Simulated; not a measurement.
**One shape, several levels: triplet C2H3FGe**

We compute a comparison of 6 runs (UB2PLYP/cc-pVDZ, UBHLYP/cc-pVDZ, UPBE0/cc-pVDZ, UB3LYP/6-31G*, UBCCD(T)/cc-pVDZ, UCCSD/cc-pVDZ) of triplet C2H3FGe. 

Program for the calculation: unnamed code.

63 further runs of the same task are left out: 63 set aside as unsound or not needed. Runs told in other sessions of the task aren't counted.

## 1. Starting point

C2H3FGe: 7 atoms, total charge 0, spin state triplet. SMILES of the parent species: `C#[C][GeH2][F]`. The shape is that of a PBE0-D4/def2-TZVP optimisation. That shape belongs to the parent species and isn't relaxed for this state.

Bond lengths: C1–C2 1.205 Å, C2–Ge3 1.891 Å, Ge3–F4 1.737 Å, C1–H5 1.066 Å, Ge3–H6 1.530 Å, Ge3–H7 1.530 Å. Angles: C1–C2–Ge3 178.5°, C2–Ge3–F4 106.8°, C2–C1–H5 179.5°, C2–Ge3–H6 111.0°, C2–Ge3–H7 111.0°, F4–Ge3–H6 106.5°, F4–Ge3–H7 106.5°, H6–Ge3–H7 114.4°.

## 2. A single-point energy at UB2PLYP/cc-pVDZ (run 1)

File molecule.yaml:

```yaml
crystal:
  periodic: [false, false, false]
  atoms:
    - {symbol: C, position_ang: [1.589600, -1.011400, 0.749400]}
    - {symbol: C, position_ang: [0.653200, -0.399300, 0.302800]}
    - {symbol: Ge, position_ang: [-0.795200, 0.603200, -0.384600]}
    - {symbol: F, position_ang: [-1.928600, -0.538300, -1.040400]}
    - {symbol: H, position_ang: [2.414700, -1.560800, 1.142300]}
    - {symbol: H, position_ang: [-1.525800, 1.349500, 0.733200]}
    - {symbol: H, position_ang: [-0.346600, 1.489200, -1.548300]}
basis:
  gaussian: {orbitals: cc-pVDZ}
magnetization: {spin_polarized: true, initial_magnetization: 2}
hamiltonian: {xc: {name: B2PLYP}}
correlation: {frozen_orbitals: {C: 1, F: 1, Ge: 9, H: 0}}
accuracy: high
output: {orbitals: {seedname: orbitals}}
```

Started as:

```console
dft run molecule.yaml --threads 1 --pin off --max-ram 2610MiB --events-out events.jsonl --progress --plain --runs-dir runs
```

Log:

```text
Warning: RAYON_NUM_THREADS=1 ignored (pool sized by the plan → 1); use --threads N
Functional definition: B2PLYP
  name "B2PLYP"
  parameter a = 0.53
  parameter c = 0.27
  exchange = (1 - a)*b88_x + a*exact_x
  correlation = (1 - c)*lyp_c + c*(mp2_os + mp2_ss)
1814 factors; integrals over basis functions are off by at most 4.7e-9 eV
mean field evaluation 1: about -61322.5215 eV, gradient 3.4e1 eV
mean field evaluation 2: about -61322.6269 eV, gradient 3.4e1 eV
mean field evaluation 4: about -61329.6302 eV, gradient 3.7e0 eV
mean field evaluation 8: about -61330.0958 eV, gradient 5.9e-1 eV
mean field evaluation 16: about -61330.1065 eV, gradient 2.8e-3 eV
mean field evaluation 32: about -61330.6704 eV, gradient 2.4e-1 eV
mean field evaluation 64: about -61330.5416 eV, gradient 1.9e0 eV
mean field evaluation 96: about -61330.5727 eV, gradient 5.8e-1 eV
mean field -61330.67279622 eV, -2253.8606538381 hartree, gradient 2.7e-8 eV, S^2 2.008725; 6 other end points of the search recorded, 0 dependent functions left out
12 core orbitals not correlated: weight in the atoms' cores, before any rotation towards them, 1.000 or more for the frozen orbitals, at most 0.000 for the correlated occupied ones
reference -61330.67282083 eV, -2253.8606547422 hartree; 17, 15 occupied and 55, 57 virtual orbitals, 1814 factors
second order -16.67504016 eV of doubles, -0.00000000 eV of singles
Total energy: -61335.17508167 eV, -2254.0261097764 hartree
```

Wall time 17 s (1 thread of AMD EPYC 9R45 (Zen 5), shared host); peak memory 0.57 GiB.

## 3. A single-point energy at UBHLYP/cc-pVDZ (run 2)

molecule.yaml, as its differences from that of step 2:

```diff
@@ -13,4 +13,3 @@
 magnetization: {spin_polarized: true, initial_magnetization: 2}
-hamiltonian: {xc: {name: B2PLYP}}
-correlation: {frozen_orbitals: {C: 1, F: 1, Ge: 9, H: 0}}
+hamiltonian: {xc: {name: BHLYP}}
 accuracy: high
```

Started as:

```console
dft run molecule.yaml --threads 1 --pin off --max-ram 2610MiB --events-out events.jsonl --progress --plain --runs-dir runs
```

Log:

```text
Warning: RAYON_NUM_THREADS=1 ignored (pool sized by the plan → 1); use --threads N
Functional definition: BHLYP
  name "BHLYP"
  parameter a = 0.5
[... 1 set-up line as earlier in the session ...]
  correlation = lyp_c
1814 factors; integrals over basis functions are off by at most 4.7e-9 eV
mean field evaluation 1: about -61339.4741 eV, gradient 3.5e1 eV
mean field evaluation 2: about -61333.0041 eV, gradient 4.8e1 eV
mean field evaluation 4: about -61347.3165 eV, gradient 2.7e0 eV
mean field evaluation 8: about -61347.5678 eV, gradient 4.2e-1 eV
mean field evaluation 16: about -61347.5699 eV, gradient 1.1e-3 eV
mean field evaluation 32: about -61348.0975 eV, gradient 2.0e-1 eV
mean field -61348.09957771 eV, -2254.5010762454 hartree, gradient 1.6e-8 eV, S^2 2.007345; 4 other end points of the search recorded, 0 dependent functions left out
reference -61348.09960397 eV, -2254.5010772106 hartree; 29, 27 occupied and 55, 57 virtual orbitals, 1814 factors
Total energy: -61348.09960397 eV, -2254.5010772106 hartree
```

It took 13 s on 1 thread of AMD EPYC 9R45 (Zen 5), shared host; peak memory 0.46 GiB.

Runs 3 to 5 aren't shown in full; the table further down has their settings and results.

## 4. The energy at UCCSD/cc-pVDZ (run 6)

File run.yaml:

```yaml
crystal:
  periodic: [false, false, false]
  atoms:
    - {symbol: C, position_ang: [1.589600, -1.011400, 0.749400]}
    - {symbol: C, position_ang: [0.653200, -0.399300, 0.302800]}
    - {symbol: Ge, position_ang: [-0.795200, 0.603200, -0.384600]}
    - {symbol: F, position_ang: [-1.928600, -0.538300, -1.040400]}
    - {symbol: H, position_ang: [2.414700, -1.560800, 1.142300]}
    - {symbol: H, position_ang: [-1.525800, 1.349500, 0.733200]}
    - {symbol: H, position_ang: [-0.346600, 1.489200, -1.548300]}
basis:
  gaussian:
    orbitals: cc-pVDZ
magnetization:
  spin_polarized: true
  initial_magnetization: 2
correlation:
  method: ccsd
  frozen_orbitals: {C: 1, F: 1, Ge: 9, H: 0}
accuracy: high
scf:
  omitted_lower_state_checks: [cluster_reference, increment]
```

Started as:

```console
dft run run.yaml --threads 1 --pin off --max-ram 2610MiB --events-out events.jsonl --progress --plain --runs-dir runs
```

Log:

```text
Warning: RAYON_NUM_THREADS=1 ignored (pool sized by the plan → 1); use --threads N
Functional definition: HF
  name "HF"
  exchange = exact_x
  correlation = 0
these checks for a lower state are left out or cut short: cluster_reference, increment
1814 factors; integrals over basis functions are off by at most 4.7e-9 eV
mean field evaluation 1: about -61276.0764 eV, gradient 2.4e1 eV
mean field evaluation 2: about -61276.2041 eV, gradient 2.4e1 eV
mean field evaluation 4: about -61280.6274 eV, gradient 3.8e0 eV
mean field evaluation 8: about -61281.2022 eV, gradient 6.0e-1 eV
mean field evaluation 16: about -61281.2165 eV, gradient 8.5e-3 eV
mean field evaluation 32: about -61281.9246 eV, gradient 1.8e-1 eV
mean field evaluation 64: about -61281.7021 eV, gradient 2.0e0 eV
mean field evaluation 96: about -61274.0924 eV, gradient 2.5e1 eV
mean field evaluation 128: about -61280.4936 eV, gradient 3.8e0 eV
mean field evaluation 160: about -61281.2165 eV, gradient 4.0e-5 eV
mean field -61281.92576000 eV, -2252.0692332988 hartree, gradient 5.8e-8 eV, S^2 2.018171; 8 other end points of the search recorded, 0 dependent functions left out
12 core orbitals not correlated: weight in the atoms' cores, before any rotation towards them, 1.000 or more for the frozen orbitals, at most 0.000 for the correlated occupied ones
reference -61281.92576000 eV, -2252.0692332988 hartree; 17, 15 occupied and 55, 57 virtual orbitals, 1814 factors
second order -13.49422512 eV of doubles, -0.00000000 eV of singles
cycle   1  -14.12870090 eV  change   -6.3e-1 eV  update   9.7e-2
cycle   2  -14.54408614 eV  change   -4.2e-1 eV  update   3.6e-2
cycle   3  -14.68581261 eV  change   -1.4e-1 eV  update   2.4e-2
cycle   4  -14.69844530 eV  change   -1.3e-2 eV  update   1.3e-2
cycle   5  -14.70510720 eV  change   -6.7e-3 eV  update   9.6e-3
cycle   6  -14.71725103 eV  change   -1.2e-2 eV  update   6.4e-3
cycle   7  -14.72433025 eV  change   -7.1e-3 eV  update   3.7e-3
cycle   8  -14.72606795 eV  change   -1.7e-3 eV  update   1.9e-3
cycle   9  -14.72754123 eV  change   -1.5e-3 eV  update   8.5e-4
cycle  10  -14.72753197 eV  change    9.3e-6 eV  update   3.8e-4
cycle  11  -14.72767467 eV  change   -1.4e-4 eV  update   1.8e-4
cycle  12  -14.72786175 eV  change   -1.9e-4 eV  update   7.3e-5
cycle  13  -14.72788604 eV  change   -2.4e-5 eV  update   4.1e-5
cycle  14  -14.72790577 eV  change   -2.0e-5 eV  update   1.7e-5
cycle  15  -14.72790849 eV  change   -2.7e-6 eV  update   8.3e-6
cycle  16  -14.72790436 eV  change    4.1e-6 eV  update   3.7e-6
cycle  17  -14.72790369 eV  change    6.7e-7 eV  update   2.4e-6
cycle  18  -14.72790412 eV  change   -4.3e-7 eV  update   1.4e-6
cycle  19  -14.72790477 eV  change   -6.5e-7 eV  update   9.0e-7
cycle  20  -14.72790582 eV  change   -1.0e-6 eV  update   5.6e-7
cycle  21  -14.72790658 eV  change   -7.6e-7 eV  update   3.5e-7
cycle  22  -14.72790670 eV  change   -1.2e-7 eV  update   1.5e-7
cycle  23  -14.72790668 eV  change    1.7e-8 eV  update   6.8e-8
cycle  24  -14.72790677 eV  change   -8.6e-8 eV  update   5.1e-8
cycle  25  -14.72790678 eV  change   -1.3e-8 eV  update   3.7e-8
cycle  26  -14.72790703 eV  change   -2.5e-7 eV  update   1.7e-7
cycle  27  -14.72790735 eV  change   -3.2e-7 eV  update   9.8e-8
cycle  28  -14.72790740 eV  change   -5.4e-8 eV  update   3.2e-8
cycle  29  -14.72790742 eV  change   -1.5e-8 eV  update   2.2e-8
cycle  30  -14.72790742 eV  change   8.0e-10 eV  update   1.6e-8
cycle  31  -14.72790742 eV  change   -1.8e-9 eV  update   1.3e-8
cycle  32  -14.72790742 eV  change    1.1e-9 eV  update   1.1e-8
cycle  33  -14.72790742 eV  change  -2.2e-10 eV  update   1.0e-8
cycle  34  -14.72790742 eV  change    1.5e-9 eV  update   8.5e-9
cycle  35  -14.72790742 eV  change  -1.6e-10 eV  update   5.5e-9
cycle  36  -14.72790742 eV  change   6.0e-11 eV  update   3.0e-9
Total energy: -61296.65366742 eV, -2252.6104739134 hartree
Checks for a lower state left out: cluster_reference, increment
```

Run time: 35 s. Hardware: 1 thread of AMD EPYC 9R45 (Zen 5), shared host; peak memory 0.84 GiB.

## 5. Overview of the runs

```
run                                level  frozen core orbitals  Cartesian functions   energy (Eh)  HOMO energy (eV)   ⟨S²⟩  wall time
  1                      UB2PLYP/cc-pVDZ                    12                   no  -2254.026110             -4.54  2.009       17 s
  2                       UBHLYP/cc-pVDZ                     –                   no  -2254.501077             -4.55  2.007       13 s
  3                        UPBE0/cc-pVDZ                     –                   no  -2254.147649             -3.69  2.007       12 s
  4  UB3LYP/6-31G* (Cartesian functions)                     –                  yes  -2254.386655             -3.24  2.005       11 s
  5                     UBCCD(T)/cc-pVDZ                    12                   no  -2252.626749                 –  2.018       53 s
  6                        UCCSD/cc-pVDZ                    12                   no  -2252.610474                 –  2.018       35 s
```

## 6. What came out

| quantity | value |
| --- | --- |
| run 6: total energy | -2252.61047 Eh |
| run 6: correlation energy (12 core orbitals frozen) | -541.2 mEh |
| run 6: ⟨S²⟩ of the reference determinant | 2.018 |
| run 6: T1 diagnostic | 0.013 |

**Reading.** Totals of different functionals can't be ranked against each other. All runs together took 2.4 min, the longest 53 s.
